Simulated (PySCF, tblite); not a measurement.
# C₅H₁₈BP₂+: geometry, infrared bands and NMR shifts

What infrared bands and NMR shifts should C₅H₁₈BP₂+ (`CC[P+](C)([BH2-][PH3+])CC`) show?

Programs: tblite 0.8.0 and PySCF 2.14.0, with density-fitted response routines of our own. Each step states its level of theory. These are calculated values for one molecule in the gas phase, unless marked as measured. Atoms are numbered from 0 throughout.

## Step 1: Starting geometry

26 atoms, charge 1, multiplicity 1; geometry from: force field or distance geometry start.

Bonds of the start (Å): C0–C1 1.50, C1–P2 1.79, P2–C3 1.78, P2–B4 1.89, B4–P5 1.87, P2–C6 1.82, C6–C7 1.51, C0–H8 1.12, C0–H9 1.11, C0–H10 1.11, C1–H11 1.11, C1–H12 1.11, C3–H13 1.12, C3–H14 1.10, C3–H15 1.12, B4–H16 1.19, B4–H17 1.21, P5–H18 1.43, P5–H19 1.42, P5–H20 1.40, C6–H21 1.12, C6–H22 1.11, C7–H23 1.11, C7–H24 1.11, C7–H25 1.11.

## Step 2: Geometry optimisation with GFN2-xTB

The job: settings as JSON, then the geometry in Å.

```
{"job": {"kind": "relax", "xc": "GFN2-xTB", "basis": "xTB"}, "charge": 1, "multiplicity": 1}
C     -1.936700    -2.036000    -0.119100
C     -1.483600    -0.720000    -0.685100
P     -0.136300     0.062100     0.195000
C      0.382000    -0.729200     1.697500
B      1.342700     0.078700    -0.982900
P      2.910800    -0.563800    -0.183300
C     -0.659200     1.745800     0.647500
C     -0.819400     2.524800    -0.639800
H     -2.484000    -2.538200    -0.959200
H     -1.109600    -2.731500     0.136300
H     -2.640800    -1.898500     0.730600
H     -1.219600    -0.908100    -1.746800
H     -2.343500    -0.016400    -0.691400
H     -0.383200    -0.720600     2.512900
H      0.758500    -1.751800     1.585600
H      1.226400    -0.117500     2.114200
H      1.544700     1.219700    -1.273100
H      1.112300    -0.573900    -1.971500
H      3.847200     0.496900    -0.010800
H      3.550400    -1.458800    -1.074300
H      2.679700    -1.178400     1.058500
H     -1.638100     1.630200     1.184200
H      0.135700     2.168500     1.304200
H     -0.341100     1.990400    -1.490900
H     -0.405400     3.534900    -0.462700
H     -1.911100     2.513500    -0.862500
```

The run is started by

```bash
OMP_NUM_THREADS=1 python probes_run.py task.json out
```

One launch serves the whole session: the jobs run in the order shown.

Standard output:

```text
step      E/eV     max force
  0    -700.22277    2.429
  1    -700.51241    1.090
  2    -700.66746    0.920
  3    -700.77254    0.707
  4    -700.86223    0.519
  5    -700.91030    0.430
  6    -700.94784    0.433
  7    -700.98192    0.473
  8    -701.00956    0.355
  9    -701.02880    0.329
 10    -701.04405    0.376
 11    -701.06081    0.374
 12    -701.08043    0.304
 13    -701.09843    0.277
 14    -701.11153    0.281
 15    -701.12342    0.270
 16    -701.13751    0.284
 17    -701.15162    0.246
 18    -701.16266    0.225
 19    -701.16969    0.174
 20    -701.17481    0.145
 21    -701.18051    0.173
 22    -701.18628    0.165
 23    -701.19059    0.125
 24    -701.19384    0.127
 25    -701.19725    0.136
 26    -701.20141    0.183
 27    -701.20599    0.182
 28    -701.20999    0.125
 29    -701.21331    0.104
 30    -701.21679    0.133
 31    -701.22139    0.157
 32    -701.22687    0.189
 33    -701.23209    0.188
 34    -701.23693    0.155
 35    -701.24212    0.165
 36    -701.24774    0.193
 37    -701.25329    0.169
 38    -701.25857    0.164
 39    -701.26408    0.158
 40    -701.27095    0.199
 41    -701.27718    0.241
 42    -701.28383    0.248
 43    -701.28935    0.157
 44    -701.29566    0.124
 45    -701.29880    0.118
 46    -701.30495    0.172
 47    -701.31010    0.186
 48    -701.31718    0.214
 49    -701.32608    0.294
 50    -701.33736    0.260
 51    -701.34223    0.294
 52    -701.35317    0.198
 53    -701.35824    0.167
 54    -701.36833    0.255
 55    -701.37315    0.228
 56    -701.38132    0.166
 57    -701.38556    0.159
 58    -701.38975    0.138
 59    -701.39321    0.127
 60    -701.39691    0.117
 61    -701.40047    0.142
 62    -701.40456    0.186
 63    -701.40960    0.192
 64    -701.41565    0.157
 65    -701.41920    0.120
 66    -701.42196    0.120
 67    -701.42502    0.129
 68    -701.42782    0.109
 69    -701.43022    0.131
 70    -701.43219    0.111
 71    -701.43415    0.150
 72    -701.43614    0.115
 73    -701.43783    0.066
 74    -701.43888    0.062
 75    -701.43968    0.079
 76    -701.44086    0.095
 77    -701.44245    0.093
 78    -701.44408    0.098
 79    -701.44536    0.067
 80    -701.44640    0.060
 81    -701.44755    0.083
 82    -701.44902    0.096
 83    -701.45073    0.085
 84    -701.45228    0.068
 85    -701.45352    0.068
 86    -701.45468    0.068
 87    -701.45598    0.084
 88    -701.45749    0.079
 89    -701.45904    0.086
 90    -701.46033    0.085
 91    -701.46150    0.082
 92    -701.46276    0.075
 93    -701.46411    0.087
 94    -701.46555    0.086
 95    -701.46682    0.071
 96    -701.46782    0.070
 97    -701.46861    0.051
 98    -701.46933    0.054
 99    -701.46989    0.056
100    -701.47030    0.046
101    -701.47059    0.046
102    -701.47083    0.038
103    -701.47107    0.030
104    -701.47131    0.031
105    -701.47156    0.040
106    -701.47183    0.036
107    -701.47213    0.038
108    -701.47250    0.039
109    -701.47294    0.042
110    -701.47349    0.057
111    -701.47418    0.059
112    -701.47490    0.051
113    -701.47552    0.046
114    -701.47599    0.042
115    -701.47638    0.038
116    -701.47675    0.044
117    -701.47705    0.038
118    -701.47725    0.029
119    -701.47741    0.025
120    -701.47762    0.027
121    -701.47788    0.033
122    -701.47811    0.026
123    -701.47829    0.024
124    -701.47843    0.026
125    -701.47861    0.026
126    -701.47886    0.030
127    -701.47915    0.032
128    -701.47949    0.037
129    -701.47990    0.048
130    -701.48045    0.054
131    -701.48107    0.052
132    -701.48164    0.046
133    -701.48216    0.047
134    -701.48276    0.063
135    -701.48355    0.068
136    -701.48440    0.051
137    -701.48505    0.042
138    -701.48531    0.057
139    -701.48566    0.055
140    -701.48594    0.036
141    -701.48642    0.035
142    -701.48675    0.037
143    -701.48711    0.041
144    -701.48750    0.041
145    -701.48810    0.058
146    -701.48875    0.064
147    -701.48927    0.051
148    -701.48965    0.037
149    -701.48991    0.043
150    -701.49026    0.063
151    -701.49062    0.063
152    -701.49125    0.045
153    -701.49150    0.044
154    -701.49187    0.032
155    -701.49209    0.027
156    -701.49230    0.034
157    -701.49249    0.038
158    -701.49269    0.037
159    -701.49290    0.036
160    -701.49315    0.034
161    -701.49345    0.030
162    -701.49375    0.039
163    -701.49407    0.044
164    -701.49445    0.060
165    -701.49502    0.045
166    -701.49574    0.041
167    -701.49642    0.051
168    -701.49692    0.062
169    -701.49739    0.071
170    -701.49787    0.043
171    -701.49846    0.042
172    -701.49884    0.066
173    -701.49938    0.088
174    -701.49989    0.052
175    -701.50034    0.046
176    -701.50078    0.054
177    -701.50134    0.060
178    -701.50224    0.060
179    -701.50312    0.075
180    -701.50391    0.073
181    -701.50449    0.107
182    -701.50515    0.084
183    -701.50607    0.056
184    -701.50688    0.043
185    -701.50738    0.046
186    -701.50768    0.078
187    -701.50805    0.045
188    -701.50848    0.035
189    -701.50908    0.040
190    -701.50937    0.042
191    -701.50983    0.035
192    -701.51016    0.036
193    -701.51055    0.033
194    -701.51095    0.042
195    -701.51143    0.060
196    -701.51202    0.061
197    -701.51275    0.042
198    -701.51328    0.052
199    -701.51367    0.055
200    -701.51422    0.048
201    -701.51471    0.055
202    -701.51533    0.067
203    -701.51619    0.093
204    -701.51727    0.080
205    -701.51847    0.073
206    -701.51953    0.089
207    -701.52069    0.080
208    -701.52196    0.089
209    -701.52294    0.078
210    -701.52356    0.055
211    -701.52405    0.057
212    -701.52459    0.063
213    -701.52527    0.049
214    -701.52588    0.041
215    -701.52622    0.042
216    -701.52657    0.039
217    -701.52685    0.038
218    -701.52712    0.040
219    -701.52739    0.030
220    -701.52765    0.031
221    -701.52787    0.030
222    -701.52807    0.030
223    -701.52823    0.026
224    -701.52837    0.027
225    -701.52850    0.021
226    -701.52863    0.025
227    -701.52877    0.020
228    -701.52893    0.028
229    -701.52909    0.024
230    -701.52923    0.032
231    -701.52935    0.027
232    -701.52944    0.026
233    -701.52954    0.025
234    -701.52963    0.021
235    -701.52972    0.024
236    -701.52979    0.017
237    -701.52984    0.013
238    -701.52989    0.013
239    -701.52994    0.016
240    -701.52999    0.014
241    -701.53002    0.010
```

The steps of the relaxation: (not every step is listed)

```
step  energy from step 0 (eV)  largest force (eV/Å)
   0                   0.0000                2.4290
   1                  -0.2896                1.0903
   2                  -0.4447                0.9197
   3                  -0.5498                0.7074
   4                  -0.6395                0.5190
   5                  -0.6875                0.4300
   6                  -0.7251                0.4333
   7                  -0.7591                0.4728
   8                  -0.7868                0.3548
  30                  -0.9940                0.1330
  52                  -1.1304                0.1977
  74                  -1.2161                0.0617
  96                  -1.2450                0.0697
 118                  -1.2545                0.0287
 140                  -1.2632                0.0365
 162                  -1.2710                0.0391
 184                  -1.2841                0.0426
 206                  -1.2968                0.0888
 228                  -1.3062                0.0277
 236                  -1.3070                0.0167
 237                  -1.3071                0.0133
 238                  -1.3071                0.0132
 239                  -1.3072                0.0160
 240                  -1.3072                0.0137
 241                  -1.3073                0.0098
```

Close pairs (by a distance rule), those that changed most:

```
  bond  before (Å)  after (Å)  change (Å)
 P2–C3       1.775      1.823      +0.048
P5–H18       1.425      1.379      -0.047
 P2–B4       1.891      1.934      +0.043
 C1–P2       1.789      1.831      +0.042
 B4–P5       1.874      1.914      +0.040
P5–H19       1.416      1.376      -0.040
 C0–H8       1.121      1.087      -0.035
C3–H15       1.123      1.089      -0.034
```

The next job starts from the end point, and lists it.

## Step 3: Vibrational analysis with GFN2-xTB

The job: settings as JSON, then the geometry in Å.

```
{"job": {"kind": "ir", "xc": "GFN2-xTB", "basis": "xTB"}, "charge": 1, "multiplicity": 1}
C     -1.995002    -2.074910    -0.585479
C     -1.820461    -0.574144    -0.376108
P     -0.170703    -0.157318     0.299843
C     -0.090185    -0.927336     1.950568
B      1.255118    -0.708861    -0.884564
P      2.873772     0.195525    -0.410261
C     -0.220233     1.647354     0.648664
C     -0.321871     2.480579    -0.624091
H     -2.956296    -2.270620    -1.053360
H     -1.215257    -2.467056    -1.233989
H     -1.967246    -2.611876     0.359274
H     -1.920276    -0.054497    -1.332646
H     -2.583580    -0.186590     0.305563
H     -0.987190    -0.691664     2.521805
H     -0.006956    -2.007382     1.845031
H      0.781575    -0.562464     2.491809
H      0.986276    -0.399498    -1.996502
H      1.443361    -1.870809    -0.748248
H      2.948174     1.568201    -0.512847
H      3.959886    -0.161650    -1.175765
H      3.406606     0.019608     0.850018
H     -1.068140     1.853239     1.307543
H      0.694756     1.898141     1.197011
H      0.467908     2.222147    -1.328605
H     -0.235549     3.538118    -0.386880
H     -1.279531     2.326377    -1.114510
```

Standard output:

```text
mode    cm-1     km/mol
  1      49.7      3.69
  2      57.8      0.04
  3      78.6      1.48
  4      94.2      1.09
  5     134.8      0.87
  6     147.0      0.65
  7     153.8      0.85
  8     177.8      0.64
  9     187.7      0.92
 10     203.0      0.91
 11     210.0      0.70
 12     234.2      0.07
 13     269.1      2.98
 14     295.6      1.56
 15     351.4      3.07
 16     407.0      0.73
 17     447.3      2.64
 18     577.5      0.36
 19     618.6      3.05
 20     682.9      2.16
 21     703.1      7.19
 22     724.7      8.99
 23     745.5     10.24
 24     769.5     35.56
 25     799.4     63.95
 26     864.0     60.95
 27     866.7     70.69
 28     920.2     16.98
 29     954.5    111.45
 30     981.8     22.97
 31    1004.1     12.36
 32    1014.4      3.10
 33    1016.9      3.16
 34    1037.9     69.07
 35    1066.9      4.68
 36    1071.6      9.92
 37    1086.7     15.28
 38    1090.8      6.93
 39    1162.3     15.28
 40    1206.9      0.29
 41    1209.7      2.42
 42    1247.9      2.75
 43    1254.4      1.55
 44    1324.0     18.27
 45    1407.5      8.84
 46    1413.4      9.57
 47    1414.9      9.60
 48    1424.7      6.29
 49    1427.1      2.81
 50    1433.8      4.55
 51    1484.2      3.53
 52    1485.6      8.84
 53    1491.0     11.06
 54    1492.5      8.75
 55    2389.2     51.74
 56    2419.6     85.50
 57    2444.0     70.53
 58    2502.7     35.01
 59    2515.0     47.41
 60    2919.2     22.61
 61    2939.5      6.44
 62    2953.2      5.08
 63    2955.8      5.05
 64    3003.6      1.20
 65    3007.4      5.53
 66    3014.8     27.84
 67    3017.6      3.26
 68    3045.4      9.91
 69    3046.0     15.74
 70    3046.7      9.38
 71    3054.6      8.06
 72    3056.0      8.15
```

The strongest bands and the atoms that carry them (share of the mass-weighted mode):

```
cm⁻¹  km/mol                         atoms
 799    64.0              P2 35 %, C3 29 %
 864    61.0   H14 29 %, H13 23 %, C3 14 %
 867    70.7   H15 34 %, H13 16 %, C3 14 %
 954   111.5   H16 32 %, H17 18 %, B4 13 %
1038    69.1  H19 31 %, H18 24 %, H20 23 %
2389    51.7            H20 55 %, H18 34 %
2420    85.5            H18 57 %, H20 39 %
2444    70.5                      H19 88 %
```

## Step 4: Shielding tensors: PBE0/pcSseg-1

Settings changed since step 3:

```diff
@@ -1,2 +1,2 @@
-{"job": {"kind": "ir", "xc": "GFN2-xTB", "basis": "xTB"}, "charge": 1, "multiplicity": 1}
+{"job": {"kind": "nmr", "xc": "PBE0", "basis": "pcSseg-1"}, "charge": 1, "multiplicity": 1}
 C     -1.995002    -2.074910    -0.585479
```

With the program's defaults for keys left out, this is: GIAO PBE0/pcSseg-1 NMR shielding, non-relativistic, gas phase.

Standard output:

```text
coarse grid: 20928 points
cycle   1  E = -907.9977365711  dE =  8.012e-01  |g| = 5.140e-01  |ddm| = 4.289e+00
cycle   2  E = -907.9971731807  dE =  5.634e-04  |g| = 5.212e-01  |ddm| = 1.131e+00
cycle   3  E = -908.0696189295  dE = -7.245e-02  |g| = 3.993e-02  |ddm| = 5.730e-01
cycle   4  E = -908.0699020721  dE = -2.831e-04  |g| = 2.139e-02  |ddm| = 5.231e-02
cycle   5  E = -908.0700178511  dE = -1.158e-04  |g| = 4.335e-03  |ddm| = 2.213e-02
cycle   6  E = -908.0700224950  dE = -4.644e-06  |g| = 9.919e-04  |ddm| = 5.345e-03
final grid: 187800 points
cycle   7  E = -908.1178951336  dE = -6.264e-05  |g| = 1.019e-02  |ddm| = 3.990e-02
cycle   8  E = -908.1178912748  dE =  3.859e-06  |g| = 1.106e-02  |ddm| = 1.639e-02
cycle   9  E = -908.1179218363  dE = -3.056e-05  |g| = 4.833e-04  |ddm| = 8.630e-03
cycle  10  E = -908.1179218902  dE = -5.385e-08  |g| = 1.932e-04  |ddm| = 6.931e-04
cycle  11  E = -908.1179219005  dE = -1.026e-08  |g| = 4.739e-05  |ddm| = 2.586e-04
cycle  12  E = -908.1179219010  dE = -5.887e-10  |g| = 1.002e-05  |ddm| = 5.663e-05
converged SCF energy = -908.1179219010

GIAO shielding tensors (ppm)
atom      isotropic    diamagn.    paramagn.     s11        s22        s33       span
  0 C      179.146     248.223     -69.077    172.882    175.921    188.636     15.754
  1 C      163.230     257.568     -94.338    150.608    161.340    177.742     27.134
  2 P      332.990     972.804    -639.814    325.220    328.270    345.479     20.260
  3 C      176.768     256.873     -80.105    165.192    173.508    191.605     26.412
  4 B      151.887     195.935     -44.048    147.185    150.411    158.066     10.882
  5 P      486.376     968.974    -482.598    455.651    470.154    533.323     77.672
  6 C      162.198     259.041     -96.843    150.601    161.443    174.550     23.950
  7 C      178.220     249.937     -71.717    171.272    175.749    187.640     16.368
  8 H       29.781      27.066       2.716     24.283     26.347     38.714     14.431
  9 H       30.539      30.491       0.048     24.641     30.571     36.404     11.763
 10 H       30.560      30.317       0.243     25.009     29.875     36.796     11.787
 11 H       29.450      34.306      -4.856     23.660     29.651     35.038     11.378
 12 H       29.875      33.659      -3.783     24.455     28.901     36.270     11.815
 13 H       30.180      32.243      -2.062     25.382     27.185     37.975     12.593
 14 H       29.906      32.232      -2.326     25.099     27.455     37.164     12.065
 15 H       30.373      32.970      -2.597     25.308     28.581     37.230     11.922
 16 H       29.994      31.462      -1.468     25.815     29.561     34.605      8.790
 17 H       29.988      31.075      -1.087     24.997     30.191     34.775      9.778
 18 H       27.546      29.855      -2.310     22.166     25.914     34.557     12.390
 19 H       27.105      27.041       0.064     22.257     22.908     36.151     13.894
 20 H       27.565      29.615      -2.050     22.665     24.826     35.203     12.538
 21 H       29.609      33.976      -4.367     24.563     28.470     35.794     11.231
 22 H       30.292      35.614      -5.322     26.457     28.786     35.633      9.177
 23 H       30.900      32.540      -1.639     25.308     31.598     35.796     10.488
 24 H       29.875      28.430       1.445     24.692     26.146     38.785     14.093
 25 H       30.370      31.455      -1.085     24.756     29.582     36.772     12.016
```

Wall time 54 s (1 thread of Arm Neoverse V1, shared host); peak memory 1 GiB.

The references, computed at this level on geometries of the same kind, shield at (ppm): ¹H TMS 31.72, ¹³C TMS 186.9, ³¹P H3PO4 318.4, ¹¹B BF3·OEt2 100.1. Their shielding less the atom's gives the shift. The references are single molecules in the gas phase, so shifts against H2O, NH3, PH3, H3PO4 or CFCl3 are not on the usual liquid scales and can be off by tens of ppm. Atoms listed in one row are averaged.

```
                     atoms                              environment  σ (ppm)  δ (ppm)
                    C1, C6                      sp3 CH2 bonded to P    162.7     24.2
                        C3                methyl carbon bonded to P    176.8     10.2
                    C0, C7                            methyl carbon    178.7      8.2
             H18, H19, H20     hydrogen on a phosphorus bonded to B    27.41     4.31
                  H11, H21       hydrogen on an sp3 CH2 bonded to P    29.53     2.19
                  H16, H17        hydrogen on a boron bonded to 2 P    29.99     1.73
                  H12, H22       hydrogen on an sp3 CH2 bonded to P    30.08     1.63
             H13, H14, H15  hydrogen on a methyl carbon bonded to P    30.15     1.56
H8, H9, H10, H23, H24, H25              hydrogen on a methyl carbon    30.34     1.38
                        P2              phosphorus bonded to 3 C, B    333.0    -14.6
                        P5              phosphorus bonded to B, 3 H    486.4   -168.0
                        B4                 boron bonded to 2 P, 2 H    151.9    -51.8
```

Charges from the same density, by scheme (e):

```
 atoms  Mulliken    IAO  Hirshfeld  ESP fit
C0, C7     -0.27  -0.42      -0.10    -0.29
C1, C6     -0.42  -0.45      -0.09    -0.07
    P2      0.23   1.05       0.39     0.45
    C3     -0.40  -0.63      -0.14    -0.74
    B4     -0.40  -0.70      -0.11     0.02
    P5      0.11   0.60       0.36     0.20
```

Mayer bond orders: C0–C1 1.04, C1–P2 1.00, P2–C3 1.02, P2–B4 0.84, B4–P5 0.82, P2–C6 0.97, C6–C7 1.03.

## Step 5: Results

| quantity | value |
| --- | --- |
| strongest single infrared mode (GFN2-xTB) | 954 cm⁻¹, 111 km/mol |
| zero-point energy (GFN2-xTB) | 136.2 kcal/mol |
| ¹³C shifts against TMS (PBE0/pcSseg-1, means over atoms taken as alike) | 24.2, 10.2, 8.2 ppm |
| ¹H shifts against TMS (PBE0/pcSseg-1, means over atoms taken as alike) | 4.31, 2.19, 1.73, 1.63, 1.56, 1.38 ppm |
| ³¹P shifts against H3PO4 (PBE0/pcSseg-1) | -14.6, -168.0 ppm |
| ¹¹B shifts against BF3·OEt2 (PBE0/pcSseg-1) | -51.8 ppm |

In words: The optimisation took 241 steps and gained 1.307 eV; among the close pairs (by a distance rule), P2–C3 changed most, from 1.775 to 1.823 Å. All 72 modes are real, so the xTB geometry is a minimum. The strongest single mode, at 954 cm⁻¹, is spread over several atoms, H16, H17, B4 among them. Unscaled tight-binding wavenumbers are off by several per cent, some by more. Its intensities can rank the bands wrongly. At PBE0/pcSseg-1: The widest tensor belongs to P5: span 78 ppm, with a paramagnetic part of -483 ppm.
